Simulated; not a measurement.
# BaNb: what a guessed cell relaxes into, part 3 of 3

The task: take a trial cell of BaNb to zero force and stress.

DFT PBE, scalar-relativistic, plane waves, PAW.

## 6. Second relaxation, mesh chosen anew

Contents of input.yaml:

```yaml
crystal:
  lattice:
    - [0.0, 3.4676084808, 3.4676084808]
    - [3.4676084808, 0.0, 3.4676084808]
    - [3.4676084808, 3.4676084808, 0.0]
  atoms:
    - { symbol: Ba, position: [0.0, 0.0, 0.0], spin: 0.27 }
    - { symbol: Nb, position: [0.5, 0.5, 0.5], spin: 3.26 }
basis:
  ecutwfc: 420
kpoints:
  mp_grid: { grid: [14, 14, 14] }
hamiltonian:
  xc: pbe
scf:
  occupations: { method: gaussian, width: 0.1 }
output:
  forces: true
  stress: true
  eigenvalues: true
  populations: true
  write_density: true
  write_potential: true
  elf: true
  volumetric_format: npy
magnetization:
  spin_polarized: true
relax:
  adjacent_minimum: "off"
  f_tol: 0.01
  max_steps: 80
  cell: { stress_tol: 0.05 }
```

On the command line:

```sh
$ dft run input.yaml --threads 1 --pin off --max-ram 2560MiB --backend cpu --events-out ev --progress --plain --runs-dir out
```

Log:

```text
Warning: RAYON_NUM_THREADS=1 ignored (pool sized by the plan → 1); use --threads N
Engine: dft, x86_64-unknown-linux-gnu
Pseudopotentials: kind: paw
Pseudopotential: Ba, paw, valence charge 10, recommended cutoff 420 eV (normal), Ba.paw
Pseudopotential: Nb, paw, valence charge 13, recommended cutoff 420 eV (normal), Nb.paw
Functional definition: PBE
  parameter kappa = 0.804
  parameter beta = 0.06672455060314922
  exchange = pbe_x(kappa = kappa, mu = beta*pi^2/3)
  correlation = pbe_c(beta = beta)
Crystal: 2 atoms, lattice volume = 83.391 Å³
Basis set: ecut = 420 eV, 1639 PW (Γ), exchange–correlation on 72×72×72 points (8 copies of the dense FFT grid, shifted against one another)
Bands: 18, of which v1, the nominal top of the filled ones, is band 12 counted from 1 (11 counted from 0)
Symmetry: 48 space group operations
Space group: Fm-3m (ITA 225), of the structure as read, at distance tolerance 4.4e-5 Å
Magnetic group: BNS 225.116 (UNI 1618), of the structure as read, at distance tolerance 4.4e-5 Å
k-points: 104 of 2744
Non-local potential: Ba, projectors of the file, l = 0: 3, l = 1: 2, l = 2: 2, l = 3: 2
Non-local potential: Nb, projectors of the file, l = 0: 3, l = 1: 2, l = 2: 2, l = 3: 1
PAW form: soft (Blöchl's): semilocal exchange-correlation on the pseudo side does not see the compensation charge
PAW one-centre angular grid: Ba, 194 points (default); XC on 64 Gauss nodes
PAW one-centre angular grid: Nb, 590 points (default); XC on 64 Gauss nodes
Initial density: superposition of atomic densities (chi_scale 0.1, normalization cell)
Starting moments: Σ|m| = 3.53 μB on 2 of 2 sites
Initial wavefunctions: pseudopotential atomic-orbital guess
Functional: x = pbe(κ = 0.804, μ = 0.2195149727645171), c = pbe(β = 0.06672455060314922)
SCF iter   1: F=—  HF=-10497.854374 eV  |F-HF|=—  |Δ(HF+E_count)|=         —  Δρ=2.07e-2 (↑2.07e-2 ↓7.99e-3)  dr2=1.33e0  dr2_m=5.48e-2  M=3.534 μB ∫|m|=3.535 μB  β_m=0.30  ethr=3.10e-3  ⟨swp⟩=7.5  Hψ=23939  notcnv=0
Mixer restart at iter 1: flushing history
preconditioner: auto → Kerker (q_TF=auto, 2.201 Å⁻¹)  [metal: Δε(μ)=0.003 eV  Ē_g=8.754 eV  σ=0.100 eV  W_gap=0.02  n_scr=14 (ndim 8)  ℏωp=14.7 eV  f_vac=0.000  D(μ)=6.02/eV (n_scr^D=58)]
spin=Collinear: Kerker preconditioning applied to the charge; magnetization (m = ρ↑ − ρ↓) channel mixes plain (no charge-response kernel on spin).
SCF iter   2: F=—  HF=-10497.857189 eV  |F-HF|=—  |Δ(HF+E_count)|=   2.82e-3  Δρ=1.35e-2 (↑1.35e-2 ↓6.50e-3)  dr2=6.18e-1  dr2_m=2.45e-2  M=3.527 μB ∫|m|=3.528 μB  β_m=0.59  ethr=3.10e-3  ⟨swp⟩=2.2  Hψ=6521  notcnv=0  defer=165
SCF iter   3: F=—  HF=-10497.767307 eV  |F-HF|=—  |Δ(HF+E_count)|=   8.99e-2  Δρ=4.06e-3 (↑4.06e-3 ↓2.14e-3)  dr2=1.20e-2  dr2_m=4.21e-3  M=3.534 μB ∫|m|=3.540 μB  β_m=0.79  ethr=2.69e-3  ⟨swp⟩=3.0  Hψ=6591  notcnv=0  defer=178
SCF iter   4: F=—  HF=-10497.808256 eV  |F-HF|=—  |Δ(HF+E_count)|=         —  Δρ=3.95e-3 (↑3.95e-3 ↓2.15e-3)  dr2=1.12e-2  dr2_m=6.68e-3  M=3.785 μB ∫|m|=3.789 μB  β_m=0.79  ethr=5.23e-5  ⟨swp⟩=2.0  Hψ=7894  notcnv=0  defer=183
Mixer restart at iter 4: flushing history
SCF iter   5: F=—  HF=-10497.814314 eV  |F-HF|=—  |Δ(HF+E_count)|=   6.06e-3  Δρ=2.25e-3 (↑2.25e-3 ↓1.25e-3)  dr2=5.07e-3  dr2_m=2.06e-3  M=3.903 μB ∫|m|=3.906 μB  β_m=0.90  ethr=4.86e-5  ⟨swp⟩=2.1  Hψ=5133  notcnv=0  defer=184
SCF iter   6: F=—  HF=-10497.816981 eV  |F-HF|=—  |Δ(HF+E_count)|=   2.67e-3  Δρ=5.71e-4 (↑5.71e-4 ↓3.16e-4)  dr2=1.99e-4  dr2_m=1.09e-4  M=4.064 μB ∫|m|=4.065 μB  β_m=0.95  ethr=2.20e-5  ⟨swp⟩=2.6  Hψ=6903  notcnv=0  defer=184
SCF iter   7: F=—  HF=-10497.817725 eV  |F-HF|=—  |Δ(HF+E_count)|=   7.44e-4  Δρ=4.05e-4 (↑4.05e-4 ↓2.57e-4)  dr2=1.13e-4  dr2_m=7.66e-5  M=4.088 μB ∫|m|=4.089 μB  β_m=0.97  ethr=8.64e-7  ⟨swp⟩=2.0  Hψ=6245  notcnv=0  defer=184
SCF iter   8: F=—  HF=-10497.817918 eV  |F-HF|=—  |Δ(HF+E_count)|=   1.93e-4  Δρ=5.62e-5 (↑5.62e-5 ↓5.38e-5)  dr2=5.01e-6  dr2_m=1.43e-6  M=4.129 μB ∫|m|=4.129 μB  β_m=0.99  ethr=4.93e-7  ⟨swp⟩=2.0  Hψ=6139  notcnv=0  defer=184
SCF iter   9: F=—  HF=-10497.817931 eV  |F-HF|=—  |Δ(HF+E_count)|=   1.31e-5  Δρ=1.89e-5 (↑6.70e-6 ↓1.89e-5)  dr2=7.66e-7  dr2_m=7.02e-8  M=4.138 μB ∫|m|=4.138 μB  β_m=0.99  ethr=2.18e-8  ⟨swp⟩=2.1  Hψ=6254  notcnv=0  defer=184
SCF iter  10: F=—  HF=-10497.817932 eV  |F-HF|=—  |Δ(HF+E_count)|=   1.31e-6  Δρ=4.86e-6 (↑3.98e-6 ↓4.86e-6)  dr2=7.45e-8  dr2_m=4.90e-9  M=4.137 μB ∫|m|=4.138 μB  β_m=1.00  ethr=3.33e-9  ⟨swp⟩=2.1  Hψ=5022  notcnv=0  defer=184
SCF iter  11: F=—  HF=-10497.817932 eV  |F-HF|=—  |Δ(HF+E_count)|=   7.01e-9  Δρ=7.83e-6 (↑7.83e-6 ↓3.96e-6)  dr2=5.51e-8  dr2_m=2.47e-8  M=4.138 μB ∫|m|=4.138 μB  β_m=1.00  ethr=3.24e-10  ⟨swp⟩=2.8  Hψ=6348  notcnv=0  defer=184
SCF iter  12: F=—  HF=-10497.817932 eV  |F-HF|=—  |Δ(HF+E_count)|=   2.52e-8  Δρ=2.52e-6 (↑2.52e-6 ↓1.22e-6)  dr2=5.21e-9  dr2_m=2.41e-9  M=4.137 μB ∫|m|=4.137 μB  β_m=1.00  ethr=2.40e-10  ⟨swp⟩=2.0  Hψ=6140  notcnv=0  defer=184
SCF iter  13: F=-10497.817932 eV  HF=-10497.817932 eV  |F-HF|=2.36e-11  |Δ(HF+E_count)|=   4.27e-9  Δρ=3.24e-7 (↑3.24e-7 ↓2.03e-7)  dr2=1.19e-10  dr2_m=4.70e-11  M=4.137 μB ∫|m|=4.137 μB  ethr=2.27e-11  ⟨swp⟩=9.1  Hψ=24086  notcnv=0
SCF 1 converged in 13 iterations: F = -10497.817932 eV  dr2 = 1.19e-10
relax step   1: F+E_penalty+E_count = -10497.81793231 eV  Δ(F+E_penalty+E_count) = +0.000e0 eV  max|allowed force component| = 3.524e-29 eV/Å  Δτ_max = 0.0000 Å  P = -0.006 GPa  Ω = 83.391 Å³  (13 SCF iters, dr2 threshold 1.00e-7 eV, accepted)
Initial density: handed on by an earlier stage of this run
Starting moments: Σ|m| = 3.53 μB on 2 of 2 sites; this step starts from the density that it was given
Initial wavefunctions: pseudopotential atomic-orbital guess (no wavefunctions were taken with the density)
iter 1 solved again at ethr=8.57e-9 eV; its pass at ethr=3.10e-3 eV (dr2=1.97e-6 eV) is discarded
SCF iter   1: F=—  HF=-10497.817932 eV  |F-HF|=—  |Δ(HF+E_count)|=         —  Δρ=2.59e-7 (↑2.59e-7 ↓2.16e-7)  dr2=3.66e-11  dr2_m=3.99e-11  M=4.137 μB ∫|m|=4.137 μB  β_m=0.65  ethr=8.57e-9  ⟨swp⟩=3.9  Hψ=37291  notcnv=0
eigensolver tolerance schedule: the retry pair's looser diagonalisation over-reported the residual by 53905.95 of it (diagonalisation noise at 0.18 of the residual, at the tolerance the schedule requests for it); recorded, not acted on — ethr = c·dr2/N_el stays at c = 1.0e-1
preconditioner: auto → Kerker (q_TF=auto, 1.921 Å⁻¹)  [metal: Δε(μ)=0.004 eV  Ē_g=8.661 eV  σ=0.100 eV  W_gap=0.02  n_scr=14 (ndim 8)  ℏωp=14.7 eV  f_vac=0.000  D(μ)=5.05/eV (n_scr^D=58)]
spin=Collinear: Kerker preconditioning applied to the charge; magnetization (m = ρ↑ − ρ↓) channel mixes plain (no charge-response kernel on spin).
SCF iter   2: F=—  HF=-10497.817932 eV  |F-HF|=—  |Δ(HF+E_count)|=   1.15e-9  Δρ=1.50e-7 (↑1.50e-7 ↓1.20e-7)  dr2=2.28e-11  dr2_m=1.23e-11  M=4.137 μB ∫|m|=4.137 μB  β_m=0.65  ethr=1.00e-12  ⟨swp⟩=3.1  Hψ=7142  notcnv=0
SCF iter   3: F=—  HF=-10497.817932 eV  |F-HF|=—  |Δ(HF+E_count)|=  3.27e-11  Δρ=5.22e-8 (↑5.22e-8 ↓3.37e-8)  dr2=3.51e-12  dr2_m=1.01e-12  M=4.137 μB ∫|m|=4.137 μB  β_m=0.79  ethr=1.00e-12  ⟨swp⟩=2.0  Hψ=4387  notcnv=0
SCF iter   4: F=—  HF=-10497.817932 eV  |F-HF|=—  |Δ(HF+E_count)|=  7.28e-12  Δρ=2.35e-8 (↑2.35e-8 ↓1.40e-8)  dr2=4.99e-13  dr2_m=1.87e-13  M=4.137 μB ∫|m|=4.137 μB  β_m=0.89  ethr=1.00e-12  ⟨swp⟩=4.8  Hψ=17099  notcnv=0
SCF iter   5: F=-10497.817932 eV  HF=-10497.817932 eV  |F-HF|=1.82e-12  |Δ(HF+E_count)|=  3.64e-12  Δρ=8.52e-9 (↑8.52e-9 ↓3.50e-9)  dr2=2.79e-13  dr2_m=7.46e-15  M=4.137 μB ∫|m|=4.137 μB  ethr=1.00e-12  ⟨swp⟩=3.6  Hψ=13589  notcnv=0
SCF 2 converged in 5 iterations: F = -10497.817932 eV  dr2 = 2.79e-13
relax step   2: F+E_penalty+E_count = -10497.81793231 eV  Δ(F+E_penalty+E_count) = -1.237e-10 eV  max|allowed force component| = 3.211e-29 eV/Å  Δτ_max = 0.0000 Å  P = -0.006 GPa  Ω = 83.391 Å³  stress off target by 6.27e-3 GPa  SCF on the basis re-selected at this cell (its energy is not comparable with the rows above)  (5 SCF iters)
basis re-selected at this cell: Δ(F+E_penalty+E_count) = -1.237e-10 eV, ΔP = -0.000 GPa vs the last step (what re-selecting the basis moved, of the pressure what is left beyond the Pulay correction that the steps carried, after the strain that the cell walked since its last selection, with what the two solves' SCF thresholds leave and, on support functions, any second-order correction that the steps lacked; it is no measure of the basis error at this ecutwfc). This SCF's stress stands 6.27e-3 GPa from its target on what of the cell is left free (relax.cell.stress_tol is 5.00e-2 GPa) and its largest allowed force component is 3.21e-29 eV/Å (relax.f_tol is 1.00e-2 eV/Å): within both
SCF converged after 5 iterations
Magnetization: 4.1371 μB (13.5686 up, 9.4314 down)
Absolute magnetization: 4.1375 μB (∫|ρ↑−ρ↓|, with the PAW one-centre terms)
Spin contamination: 0.0436 ħ² per cell (⟨S²⟩ above its minimum at these occupations)
Per-site moments (μB) at R_I (Å): [(0.24684172066119972, 1.4303884983300001), (2.9623457014346783, 1.4303884983300001)]
Free energy (F): -10497.817932 eV
Harris-Foulkes:  -10497.817932 eV  (|F-HF|=1.82e-12)
Internal energy: -10497.792684 eV  (E = F + TS)
E sigma→0 (E₀):  -10497.805308 eV
Entropy (-TS):   -0.025248 eV (-12.624 meV/atom)
Fermi energy:    7.613350 eV
--- Per-component energies (eV) ---
  E_band       = -255.359353
  E_kinetic    = 560.775034
  E_local      = -1542.183566  (includes V_loc(G=0)·N_el)
  E_nonlocal   = 183.057530
  E_hartree    = 516.244351
  E_xc         = -340.034195
  E_vxc        = -343.937968  (∫ρ·V_xc dr)
  E_paw        = -8301.126918  (= ΣΔE_a)
  E_vpaw       = -145.559078  (= ΣTr[D̂ρ^β])
  E_aug_tail   = 0.000006  (compensation charges beyond the density's cutoff)
  E_ewald      = -1574.524927
  E_smearing   = -0.025248  (= −TS)
  E_closure    = 0.000000  (closes the sum)
  Σ components = -10497.817932   (vs F -10497.817932, Δ=0.00e0)
--- Forces (eV/Å), atoms counted from 1 ---
  atom   1  Ba    -0.00000000     0.00000000    -0.00000000
  atom   2  Nb     0.00000000    -0.00000000     0.00000000
  max |Σ_I F_I| component: 6.20e-29 eV/Å
--- Stress (GPa, compression-positive) ---
       -0.006271      -0.000000      -0.000000
        0.000000      -0.006271       0.000000
        0.000000       0.000000      -0.006271
  P = ⅓ Tr σ = -0.0063 GPa (-0.063 kbar)
--- Band table (eV; the first three rows and the last of 208) ---
  k-point 0 ↑: bands = ["-47.6188", "-23.8405", "-23.8405", "-23.8405", "-20.0469", "-5.2491", "-5.2491", "-5.2491", "3.9986", "6.2613", "6.2613", "6.5259", "6.5259", "6.5259", "11.9591", "11.9591", "11.9591", "12.4943"]
  k-point 1 ↑: bands = ["-47.6188", "-23.8410", "-23.8406", "-23.8406", "-20.0458", "-5.2636", "-5.2526", "-5.2526", "4.0750", "6.2994", "6.2994", "6.5256", "6.5591", "6.5591", "11.5875", "11.8327", "11.8327", "12.4771"]
  k-point 2 ↑: bands = ["-47.6188", "-23.8421", "-23.8406", "-23.8406", "-20.0426", "-5.3035", "-5.2624", "-5.2624", "4.2982", "6.4113", "6.4113", "6.5292", "6.6557", "6.6557", "10.9299", "11.3750", "11.3750", "12.2356"]
  k-point 103 ↓: bands = ["-46.0333", "-22.0226", "-22.0219", "-22.0213", "-19.9119", "-5.2503", "-5.2236", "-5.2044", "7.5321", "7.6842", "7.9914", "8.6721", "9.4391", "9.8071", "10.2129", "10.6406", "11.0178", "12.6030"]
--- Relaxed structure (1 steps of the walk, 1 accepted, 1 SCFs on fresh bases) ---
  F+E_penalty+E_count = -10497.81793231 eV   max|allowed force component| = 3.211e-29 eV/Å   (the final SCF, on the basis selected at the relaxed cell)
  cell:  # Å, volume = 83.3912 Å³
    - [0.0, 3.4676084808, 3.4676084808]
    - [3.4676084808, 0.0, 3.4676084808]
    - [3.4676084808, 3.4676084808, 0.0]
  atoms:
    - { symbol: Ba, position: [0.0, 0.0, 0.0] }
    - { symbol: Nb, position: [0.5, 0.5, 0.5] }
--- Löwdin populations: 2 sites ---
  site symbol       q [e]    m [muB]
     0     Ba      8.7434     0.0130
     1     Nb     13.7310     3.9385
  spilling = 0.022855 (of n_electrons = 23.000000)
```

Run time: 22 s. Hardware: 1 thread of Intel Xeon 6975P-C (Granite Rapids), shared host; peak memory 0.67 GiB.

Relaxation path:

| step | E - E(step 1) (eV/cell) | largest force component (eV/Å) | pressure (GPa) | volume (Å³) |
| --- | --- | --- | --- | --- |
| 1 | 0.0000 | 0.0000 | -0.01 | 83.39 |
| 2 | 0.0000 | 0.0000 | -0.01 | 83.39 |

Step 1 is the start. Step 2 repeats the geometry before it on a plane-wave basis chosen anew for that cell, so its energy need not be comparable with the rows above.

Lengths and angles in the start's conventional setting:

|  | before | after | change |
| --- | --- | --- | --- |
| a (Å) | 6.935 | 6.935 | 0.0 % |
| b (Å) | 6.935 | 6.935 | 0.0 % |
| c (Å) | 6.935 | 6.935 | 0.0 % |
| volume (Å³/atom) | 41.70 | 41.70 | 0.0 % |
| shortest distance (Å) | 3.468 | 3.468 | 0.0 % |
| space group (0.01 Å) | Fm-3m | Fm-3m | same |

Forces and stress were held to the start's 48 operations: a distortion of lower symmetry was not tested.

Site by site:

```tsv
atom	moment in the atom's sphere (μB)	Löwdin electrons
Ba1	0.25	8.74
Nb2	2.96	13.73
```

The Löwdin counts miss 0.53 of the 23 electrons, which the atomic orbitals do not span, so they are no charges.

The maps below are laid out on this run's own conventional cell (a, b, c = 6.935, 6.935, 6.935 Å).

Density in a lattice plane of the grid's cell (edges 6.94 and 6.94 Å, at 0.000 of the third edge), which holds Ba and Nb.

Ten even steps from ' ' (0.05 e/Å³) to '@' (5.05 e/Å³):
```
..::::..          ..++@@@@@@++..          ..::::
::::..              ..==++==..              ..::
....                    ..                    ..
                                                
                                                
                                                
..                    ......                    
++==..              ..::::::..              ..==
@@@@++..          ..::::..::::..          ..++@@
%%@@##::          ::::..  ..::::          ::##@@
@@@@++..          ..::::..::::..          ..++@@
++==..              ..::::::..              ..==
..                    ......                    
                                                
                                                
                                                
....                    ..                    ..
::::..              ..==++==..              ..::
..::::..          ..++@@@@@@++..          ..::::
  ..::::          ::##@@%%@@##::          ::::..
```
Columns run along the first of these edges and rows up along the second, over one cell in 24 and 20 even steps from the bottom left corner. Atoms in the plane (fractional): Ba at (0.00, 0.00), Ba at (0.50, 0.50), Nb at (0.00, 0.50), Nb at (0.50, 0.00).

ELF in the same plane.

Values, 12 rows by 12 columns:
```
0.67 0.87 0.48 0.19 0.27 0.64 0.78 0.64 0.27 0.19 0.48 0.87
0.70 0.48 0.11 0.22 0.31 0.27 0.37 0.27 0.31 0.22 0.10 0.48
0.19 0.19 0.22 0.27 0.22 0.19 0.19 0.19 0.22 0.27 0.22 0.19
0.37 0.27 0.31 0.22 0.11 0.48 0.70 0.48 0.10 0.22 0.31 0.27
0.78 0.64 0.27 0.19 0.48 0.87 0.67 0.87 0.48 0.19 0.27 0.64
0.07 0.78 0.37 0.19 0.70 0.67 0.04 0.67 0.70 0.19 0.37 0.78
0.78 0.64 0.27 0.19 0.48 0.87 0.67 0.87 0.48 0.19 0.27 0.64
0.37 0.27 0.31 0.22 0.10 0.48 0.70 0.48 0.11 0.22 0.31 0.27
0.19 0.19 0.22 0.27 0.22 0.19 0.19 0.19 0.22 0.27 0.22 0.19
0.70 0.48 0.10 0.22 0.31 0.27 0.37 0.27 0.31 0.22 0.11 0.48
0.67 0.87 0.48 0.19 0.27 0.64 0.78 0.64 0.27 0.19 0.48 0.87
0.04 0.67 0.70 0.19 0.37 0.78 0.07 0.78 0.37 0.19 0.70 0.67
```
Columns run along the first of these edges and rows up along the second, over one cell in 12 and 12 even steps from the bottom left corner. Atoms in the plane (fractional): Ba at (0.00, 0.00), Ba at (0.50, 0.50), Nb at (0.00, 0.50), Nb at (0.50, 0.00).

Both are smooth fields of the valence electrons: close to the nuclei they are not physical.

Spin density (up less down) in a lattice plane of the grid's cell (edges 6.94 and 6.94 Å, at 0.000 of the third edge), which holds Ba and Nb.

Values in e/Å³, 12 rows by 12 columns:
```
0.02 0.02 0.02 0.04 0.12 0.35 0.57 0.35 0.12 0.04 0.02 0.02
0.03 0.02 0.01 0.02 0.05 0.12 0.20 0.12 0.05 0.02 0.01 0.02
0.06 0.04 0.02 0.01 0.02 0.04 0.06 0.04 0.02 0.01 0.02 0.04
0.20 0.12 0.05 0.02 0.01 0.02 0.03 0.02 0.01 0.02 0.05 0.12
0.57 0.35 0.12 0.04 0.02 0.02 0.02 0.02 0.02 0.04 0.12 0.35
0.57 0.57 0.20 0.06 0.03 0.02 0.00 0.02 0.03 0.06 0.20 0.57
0.57 0.35 0.12 0.04 0.02 0.02 0.02 0.02 0.02 0.04 0.12 0.35
0.20 0.12 0.05 0.02 0.01 0.02 0.03 0.02 0.01 0.02 0.05 0.12
0.06 0.04 0.02 0.01 0.02 0.04 0.06 0.04 0.02 0.01 0.02 0.04
0.03 0.02 0.01 0.02 0.05 0.12 0.20 0.12 0.05 0.02 0.01 0.02
0.02 0.02 0.02 0.04 0.12 0.35 0.57 0.35 0.12 0.04 0.02 0.02
0.00 0.02 0.03 0.06 0.20 0.57 0.57 0.57 0.20 0.06 0.03 0.02
```
Columns run along the first of these edges and rows up along the second, over one cell in 12 and 12 even steps from the bottom left corner. Atoms in the plane (fractional): Ba at (0.00, 0.00), Ba at (0.50, 0.50), Nb at (0.00, 0.50), Nb at (0.50, 0.00).

## 7. Results

What follows sums up all 3 parts. Changes of volume or cell count from the first structure of part 1.

```
                              quantity                                                                      value
symmetry at the end (tolerance 0.05 Å)                                                space group Fm-3m (No. 225)
                     conventional cell  a = 6.935 Å, b = 6.935 Å, c = 6.935 Å, α = 90.00°, β = 90.00°, γ = 90.00°
                                volume                                                              41.70 Å³/atom
              energy over the elements                                                              +2.01 eV/atom
                       gap on the mesh                                                               none (metal)
                          total moment                                                               4.14 μB/cell
```

What this shows: The symmetry goes from space group I4/mmm (No. 139) to space group Fm-3m (No. 225), and the volume per atom grows by 53.3 % from the first guess. The formation energy is positive, so the separate elements lie lower. No finished test with a distortion of lower symmetry is shown, so the end may be a saddle point. Other magnetic orders were not searched.
